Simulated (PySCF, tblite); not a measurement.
# C6H11AsSi: geometry, infrared bands and NMR shifts

What infrared bands and NMR shifts should C6H11AsSi (`C=C(C)C#CC[SiH2][AsH2]`) show?

Computed with tblite 0.8.0 and PySCF 2.14.0, with density-fitted response routines of our own, on a single molecule in the gas phase. Atoms are numbered from 0 throughout.

### Step 1. Starting geometry

19 atoms, charge 0, multiplicity 1; geometry from: force field or distance geometry start.

Bonds of the start (Å): C0–C1 1.32, C1–C2 1.50, C1–C3 1.44, C3–C4 1.21, C4–C5 1.46, C5–Si6 1.87, Si6–As7 2.32, C0–H8 1.09, C0–H9 1.08, C2–H10 1.10, C2–H11 1.11, C2–H12 1.12, C5–H13 1.11, C5–H14 1.10, Si6–H15 1.49, Si6–H16 1.47, As7–H17 1.57, As7–H18 1.57.

### Step 2. Optimising the geometry with GFN2-xTB

The job: settings as JSON, then the geometry in Å.

```
{"job": {"kind": "relax", "xc": "GFN2-xTB", "basis": "xTB"}, "charge": 0, "multiplicity": 1}
C     -3.231200    -0.314000     0.178100
C     -2.070300     0.267600     0.428900
C     -1.996300     1.581400     1.145900
C     -0.845400    -0.382500     0.031800
C      0.180100    -0.931900    -0.283000
C      1.425300    -1.579100    -0.693000
Si     2.852900    -0.866000     0.289600
As     3.081400     1.404300    -0.148200
H     -4.161300     0.164000     0.473000
H     -3.297200    -1.267700    -0.325100
H     -0.956400     1.913900     1.276800
H     -2.484100     1.497800     2.144800
H     -2.547400     2.355000     0.557100
H      1.611600    -1.406000    -1.774400
H      1.354700    -2.659900    -0.496100
H      2.602500    -1.064600     1.741800
H      4.093700    -1.557000    -0.084300
H      2.813000     1.174700    -1.678500
H      1.564600     1.679300     0.148700
```

Command:

```console
$ OMP_NUM_THREADS=1 python probes_run.py task.json out
```

The driver reads the jobs from task.json and runs them one after another.

Log:

```text
step      E/eV     max force
  0    -610.96016    1.124
  1    -611.02983    1.528
  2    -611.05583    1.982
  3    -611.09125    0.532
  4    -611.10492    0.452
  5    -611.11417    0.299
  6    -611.12200    0.273
  7    -611.12617    0.188
  8    -611.12846    0.092
  9    -611.12948    0.074
 10    -611.13056    0.100
 11    -611.13158    0.098
 12    -611.13247    0.068
 13    -611.13315    0.075
 14    -611.13384    0.081
 15    -611.13467    0.088
 16    -611.13553    0.091
 17    -611.13622    0.061
 18    -611.13673    0.053
 19    -611.13711    0.047
 20    -611.13738    0.050
 21    -611.13760    0.039
 22    -611.13780    0.039
 23    -611.13802    0.053
 24    -611.13826    0.056
 25    -611.13850    0.046
 26    -611.13873    0.036
 27    -611.13897    0.036
 28    -611.13921    0.050
 29    -611.13948    0.049
 30    -611.13978    0.047
 31    -611.14010    0.044
 32    -611.14041    0.045
 33    -611.14068    0.044
 34    -611.14093    0.046
 35    -611.14119    0.047
 36    -611.14147    0.051
 37    -611.14177    0.049
 38    -611.14208    0.055
 39    -611.14240    0.050
 40    -611.14271    0.044
 41    -611.14297    0.037
 42    -611.14313    0.027
 43    -611.14324    0.021
 44    -611.14332    0.025
 45    -611.14341    0.027
 46    -611.14352    0.026
 47    -611.14363    0.022
 48    -611.14371    0.026
 49    -611.14377    0.028
 50    -611.14384    0.027
 51    -611.14394    0.028
 52    -611.14408    0.034
 53    -611.14425    0.033
 54    -611.14447    0.043
 55    -611.14475    0.052
 56    -611.14510    0.050
 57    -611.14548    0.044
 58    -611.14583    0.044
 59    -611.14610    0.035
 60    -611.14631    0.034
 61    -611.14653    0.041
 62    -611.14677    0.039
 63    -611.14696    0.033
 64    -611.14708    0.031
 65    -611.14714    0.031
 66    -611.14723    0.023
 67    -611.14730    0.015
 68    -611.14735    0.015
 69    -611.14742    0.018
 70    -611.14750    0.025
 71    -611.14761    0.032
 72    -611.14772    0.029
 73    -611.14783    0.028
 74    -611.14794    0.031
 75    -611.14810    0.030
 76    -611.14833    0.033
 77    -611.14858    0.034
 78    -611.14875    0.037
 79    -611.14882    0.030
 80    -611.14890    0.024
 81    -611.14895    0.014
 82    -611.14899    0.015
 83    -611.14903    0.017
 84    -611.14910    0.026
 85    -611.14920    0.031
 86    -611.14932    0.026
 87    -611.14946    0.032
 88    -611.14961    0.033
 89    -611.14976    0.033
 90    -611.14987    0.066
 91    -611.15010    0.031
 92    -611.15041    0.025
 93    -611.15068    0.034
 94    -611.15095    0.067
 95    -611.15126    0.039
 96    -611.15167    0.046
 97    -611.15244    0.085
 98    -611.15330    0.074
 99    -611.14517    0.613
100    -611.15516    0.059
101    -611.15641    0.053
102    -611.15616    0.424
103    -611.15988    0.058
104    -611.16145    0.071
105    -611.15763    0.445
106    -611.16385    0.085
107    -611.16491    0.085
108    -611.16633    0.268
109    -611.16836    0.126
110    -611.16947    0.161
111    -611.17260    0.084
112    -611.17413    0.114
113    -611.17777    0.179
114    -611.18020    0.130
115    -611.18166    0.320
116    -611.18401    0.238
117    -611.18735    0.128
118    -611.18960    0.147
119    -611.19197    0.116
120    -611.19460    0.104
121    -611.19737    0.080
122    -611.19909    0.154
123    -611.19825    0.179
124    -611.20129    0.070
125    -611.20210    0.064
126    -611.20451    0.103
127    -611.20539    0.097
128    -611.20692    0.107
129    -611.21010    0.108
130    -611.21172    0.081
131    -611.21337    0.057
132    -611.21424    0.056
133    -611.21494    0.079
134    -611.21584    0.078
135    -611.21705    0.081
136    -611.21840    0.069
137    -611.21908    0.067
138    -611.22046    0.065
139    -611.22199    0.076
140    -611.22395    0.077
141    -611.22555    0.065
142    -611.22676    0.070
143    -611.22782    0.080
144    -611.22821    0.114
145    -611.22984    0.089
146    -611.23085    0.080
147    -611.23217    0.074
148    -611.23314    0.069
149    -611.23430    0.073
150    -611.23541    0.054
151    -611.23634    0.053
152    -611.23715    0.050
153    -611.23821    0.054
154    -611.23923    0.055
155    -611.24013    0.072
156    -611.24081    0.062
157    -611.24125    0.086
158    -611.24216    0.051
159    -611.24299    0.053
160    -611.24365    0.058
161    -611.24440    0.073
162    -611.24509    0.066
163    -611.24575    0.056
164    -611.24646    0.068
165    -611.24740    0.074
166    -611.24854    0.073
167    -611.24965    0.063
168    -611.25023    0.085
169    -611.25072    0.072
170    -611.25125    0.053
171    -611.25186    0.037
172    -611.25251    0.044
173    -611.25316    0.042
174    -611.25364    0.042
175    -611.25398    0.044
176    -611.25437    0.039
177    -611.25491    0.038
178    -611.25547    0.050
179    -611.25593    0.053
180    -611.25625    0.054
181    -611.25663    0.047
182    -611.25707    0.042
183    -611.25754    0.043
184    -611.25793    0.045
185    -611.25838    0.046
186    -611.25895    0.049
187    -611.25963    0.054
188    -611.26040    0.063
189    -611.26140    0.065
190    -611.26257    0.081
191    -611.26332    0.065
192    -611.26411    0.059
193    -611.26445    0.031
194    -611.26463    0.030
195    -611.26493    0.035
196    -611.26531    0.043
197    -611.26562    0.041
198    -611.26581    0.034
199    -611.26596    0.025
200    -611.26612    0.027
201    -611.26624    0.021
202    -611.26632    0.018
203    -611.26638    0.018
204    -611.26644    0.022
205    -611.26650    0.022
206    -611.26655    0.018
207    -611.26659    0.014
208    -611.26662    0.011
209    -611.26666    0.014
210    -611.26671    0.021
211    -611.26676    0.021
212    -611.26681    0.013
213    -611.26684    0.020
214    -611.26686    0.037
215    -611.26689    0.016
216    -611.26694    0.027
217    -611.26698    0.031
218    -611.26701    0.016
219    -611.26704    0.009
```

The steps of the relaxation: (not every step is listed)

```tsv
step	energy from step 0 (eV)	largest force (eV/Å)
0	0.0000	1.1237
1	-0.0697	1.5282
2	-0.0957	1.9817
3	-0.1311	0.5321
4	-0.1448	0.4524
5	-0.1540	0.2994
6	-0.1618	0.2726
7	-0.1660	0.1882
8	-0.1683	0.0922
28	-0.1791	0.0502
48	-0.1836	0.0255
68	-0.1872	0.0149
88	-0.1895	0.0330
108	-0.2062	0.2680
128	-0.2468	0.1066
148	-0.2730	0.0691
168	-0.2901	0.0848
188	-0.3002	0.0632
208	-0.3065	0.0114
214	-0.3067	0.0368
215	-0.3067	0.0158
216	-0.3068	0.0271
217	-0.3068	0.0306
218	-0.3069	0.0161
219	-0.3069	0.0088
```

Distances of close pairs at the start and the end, largest changes first:

```tsv
bond	before (Å)	after (Å)	change (Å)
As7–H18	1.570	1.500	-0.070
As7–H17	1.571	1.502	-0.068
C5–Si6	1.874	1.926	+0.052
C2–H12	1.118	1.087	-0.031
C1–C3	1.442	1.418	-0.024
C4–C5	1.462	1.439	-0.024
C2–H11	1.115	1.092	-0.023
C5–H13	1.111	1.092	-0.019
```

The next job starts from the end point, and lists it.

### Step 3. Infrared spectrum with GFN2-xTB

The job: settings as JSON, then the geometry in Å.

```
{"job": {"kind": "ir", "xc": "GFN2-xTB", "basis": "xTB"}, "charge": 0, "multiplicity": 1}
C     -3.312400    -0.213895     0.178030
C     -2.081759     0.242434     0.394636
C     -1.782818     1.584820     0.994641
C     -0.930531    -0.516265     0.062481
C      0.044244    -1.170035    -0.212712
C      1.280051    -1.840925    -0.516037
Si     2.741708    -0.777186     0.149702
As     1.990371     1.417680     0.274479
H     -4.181579     0.370588     0.428986
H     -3.487291    -1.183317    -0.256836
H     -1.214446     2.190528     0.284374
H     -1.166588     1.464858     1.887571
H     -2.699237     2.106518     1.258135
H      1.363638    -1.967051    -1.597835
H      1.283035    -2.835672    -0.069394
H      3.085104    -1.274473     1.494477
H      3.900409    -1.064600    -0.713303
H      3.374185     1.976435     0.101290
H      1.784101     1.498810    -1.208804
```

Log:

```text
mode    cm-1     km/mol
  1      21.9      0.17
  2      28.0      0.25
  3      61.0      0.04
  4      95.4      0.50
  5     128.8      0.13
  6     141.7      0.32
  7     148.0      0.94
  8     164.5      2.59
  9     279.4      0.24
 10     339.8      3.62
 11     364.1      9.31
 12     368.2     11.51
 13     411.5     26.61
 14     477.5      1.30
 15     500.4      0.02
 16     550.4      4.28
 17     619.9    137.37
 18     642.4     45.32
 19     670.7      9.48
 20     704.6      6.59
 21     717.1    131.40
 22     730.7     45.00
 23     752.1    133.52
 24     800.9    276.37
 25     876.0     28.21
 26     945.2      2.53
 27    1006.4    126.60
 28    1008.5     38.25
 29    1036.3      3.36
 30    1095.1     22.30
 31    1101.4     22.90
 32    1187.3     30.24
 33    1314.5      9.07
 34    1388.1      2.35
 35    1410.1      3.48
 36    1437.3      2.88
 37    1463.1      8.53
 38    1468.9      8.96
 39    1684.1     19.42
 40    1911.4    736.64
 41    1925.4    549.80
 42    2157.8    480.86
 43    2168.8    280.68
 44    2346.4     68.16
 45    2948.8     33.34
 46    2964.1     32.86
 47    2975.2     33.69
 48    2989.5     33.95
 49    3044.0     35.75
 50    3102.7     24.75
 51    3130.2     43.43
```

The strongest bands and the atoms that carry them (share of the mass-weighted mode):

```tsv
cm⁻¹	km/mol	atoms
620	137.4	H16 34 %, H18 16 %, H15 14 %, H17 14 %
717	131.4	H16 17 %, C5 15 %, H15 13 %
752	133.5	H14 26 %, C5 24 %, H13 19 %, H15 15 %
801	276.4	H16 47 %, H15 46 %
1911	736.6	H17 97 %
1925	549.8	H18 97 %
2158	480.9	H15 78 %, H16 18 %
2169	280.7	H16 79 %, H15 18 %
```

### Step 4. Nuclear shieldings: PBE0/pcSseg-1

Same as in step 3 but for these lines:

```diff
@@ -1,2 +1,2 @@
-{"job": {"kind": "ir", "xc": "GFN2-xTB", "basis": "xTB"}, "charge": 0, "multiplicity": 1}
+{"job": {"kind": "nmr", "xc": "PBE0", "basis": "pcSseg-1"}, "charge": 0, "multiplicity": 1}
 C     -3.312400    -0.213895     0.178030
```

Method: GIAO PBE0/pcSseg-1 NMR shielding, non-relativistic, gas phase.

Log:

```text
coarse grid: 72016 points
cycle   1  E = -2759.5316654673  dE =  2.388e-02  |g| = 7.723e-01  |ddm| = 4.354e+00
cycle   2  E = -2759.5399572169  dE = -8.292e-03  |g| = 5.776e-01  |ddm| = 1.029e+00
cycle   3  E = -2759.5867494386  dE = -4.679e-02  |g| = 1.255e-01  |ddm| = 5.997e-01
cycle   4  E = -2759.5884492954  dE = -1.700e-03  |g| = 9.388e-02  |ddm| = 1.641e-01
cycle   5  E = -2759.5905811249  dE = -2.132e-03  |g| = 8.874e-03  |ddm| = 7.744e-02
cycle   6  E = -2759.5906013896  dE = -2.026e-05  |g| = 2.871e-03  |ddm| = 1.320e-02
cycle   7  E = -2759.5906033205  dE = -1.931e-06  |g| = 1.133e-03  |ddm| = 4.133e-03
final grid: 151344 points
cycle   8  E = -2759.5906736332  dE =  6.543e-07  |g| = 1.949e-03  |ddm| = 5.322e-03
cycle   9  E = -2759.5906713409  dE =  2.292e-06  |g| = 3.489e-03  |ddm| = 5.699e-03
cycle  10  E = -2759.5906746859  dE = -3.345e-06  |g| = 1.020e-04  |ddm| = 3.561e-03
cycle  11  E = -2759.5906746887  dE = -2.824e-09  |g| = 1.407e-05  |ddm| = 1.255e-04
cycle  12  E = -2759.5906746887  dE = -1.728e-11  |g| = 9.795e-06  |ddm| = 1.938e-05
converged SCF energy = -2759.5906746887

GIAO shielding tensors (ppm)
atom      isotropic    diamagn.    paramagn.     s11        s22        s33       span
  0 C       58.618     249.907    -191.289    -56.429     83.095    149.189    205.618
  1 C       51.623     266.290    -214.666    -64.787     60.792    158.865    223.652
  2 C      157.245     247.620     -90.375    144.435    148.211    179.090     34.656
  3 C       96.839     256.786    -159.947      7.801     11.514    271.202    263.401
  4 C       89.137     268.489    -179.352     17.802     34.639    214.970    197.169
  5 C      184.915     257.413     -72.498    175.542    181.564    197.638     22.096
  6 Si     390.361     879.199    -488.837    339.223    390.128    441.732    102.509
  7 As    2024.570    2878.408    -853.837   1882.351   1982.742   2208.617    326.266
  8 H       26.171      29.578      -3.407     22.767     25.130     30.616      7.849
  9 H       26.157      31.978      -5.821     22.289     24.609     31.573      9.284
 10 H       29.421      30.844      -1.423     25.058     29.868     33.336      8.278
 11 H       29.473      30.265      -0.792     25.890     29.689     32.838      6.948
 12 H       29.827      29.685       0.141     25.621     28.368     35.490      9.869
 13 H       29.693      30.782      -1.090     24.538     27.321     37.219     12.681
 14 H       29.502      29.285       0.217     23.929     27.084     37.492     13.562
 15 H       27.181      28.203      -1.022     23.331     24.899     33.314      9.983
 16 H       26.949      27.675      -0.726     22.721     24.796     33.331     10.610
 17 H       30.038      28.587       1.451     22.596     23.486     44.032     21.436
 18 H       30.068      30.950      -0.883     22.652     25.269     42.282     19.630
```

Run time: 83 s. Hardware: 1 thread of Intel Xeon at 2.70GHz, shared host; peak memory 1.1 GiB.

Shifts follow as δ = σ(reference) − σ, with reference shieldings (ppm) from runs at the same level and on the same kind of geometry: 1H TMS 31.72, 13C TMS 186.9, 29Si TMS 349.2, 75As AsH3 1989. The references are single molecules in the gas phase. Shifts against hydride references such as AlH4− lie on their own scale. Atoms listed in one row are averaged.

```tsv
atoms	environment	σ (ppm)	δ (ppm)
C1	fully substituted alkene carbon	51.6	135.3
C0	terminal =CH2 carbon	58.6	128.3
C4	alkyne carbon	89.1	97.8
C3	alkyne carbon	96.8	90.1
C2	allylic methyl carbon	157.2	29.7
C5	propargylic sp3 CH2 bonded to Si	184.9	2.0
H9	hydrogen on a terminal =CH2 carbon	26.16	5.56
H8	hydrogen on a terminal =CH2 carbon	26.17	5.55
H15, H16	hydrogen on a silicon bonded to C, As	27.07	4.65
H10, H11, H12	hydrogen on an allylic methyl carbon	29.57	2.14
H13, H14	hydrogen on a propargylic sp3 CH2 bonded to Si	29.60	2.12
H17, H18	hydrogen on an arsenic bonded to Si	30.05	1.66
Si6	silicon bonded to C, As, 2 H	390.4	-41.2
As7	arsenic bonded to Si, 2 H	2025	-36
```

Charges from the same density, by scheme (e):

```tsv
atoms	Mulliken	IAO	Hirshfeld	ESP fit
C0	-0.05	-0.31	-0.10	-0.72
C1	-0.59	0.01	0.01	0.61
C2	-0.15	-0.41	-0.12	-0.64
C3	0.14	-0.08	-0.06	-0.40
C4	-0.12	-0.05	-0.05	0.07
C5	-0.46	-0.54	-0.14	-0.37
Si6	0.61	0.56	0.28	0.46
As7	-0.35	-0.03	0.06	-0.16
```

Mayer bond orders: C0–C1 1.96, C1–C2 1.07, C1–C3 1.07, C3–C4 2.35, C4–C5 1.16, C5–Si6 0.85, Si6–As7 0.96.

### Step 5. Results

| quantity | value |
| --- | --- |
| strongest single infrared mode (GFN2-xTB) | 1911 cm⁻¹, 737 km/mol |
| zero-point energy (GFN2-xTB) | 85.5 kcal/mol |
| 13C shifts against TMS (PBE0/pcSseg-1) | 135.3, 128.3, 97.8, 90.1, 29.7, 2.0 ppm |
| 1H shifts against TMS (PBE0/pcSseg-1, means over atoms taken as alike) | 5.56, 5.55, 4.65, 2.14, 2.12, 1.66 ppm |
| 29Si shifts against TMS (PBE0/pcSseg-1) | -41.2 ppm |
| 75As shifts against AsH3 (PBE0/pcSseg-1) | -36 ppm |

Relaxing lowered the energy by 0.307 eV in 219 steps; the close pair that moved most is As7–H18, from 1.570 to 1.500 Å. All 51 modes are real, so the xTB geometry is a minimum. The strongest single mode, at 1911 cm⁻¹, moves mainly H17. Unscaled tight-binding wavenumbers are off by several per cent, some by more. Its intensities can rank the bands wrongly. The most deshielded carbon is C1 (fully substituted alkene carbon), at 135.3 ppm: as expected for a trigonal carbon in a double bond. At PBE0/pcSseg-1: The widest tensor belongs to As7: span 326 ppm, with a paramagnetic part of -854 ppm. Spin-orbit coupling is left out, which matters for shieldings and couplings at and beside the heavy atoms.
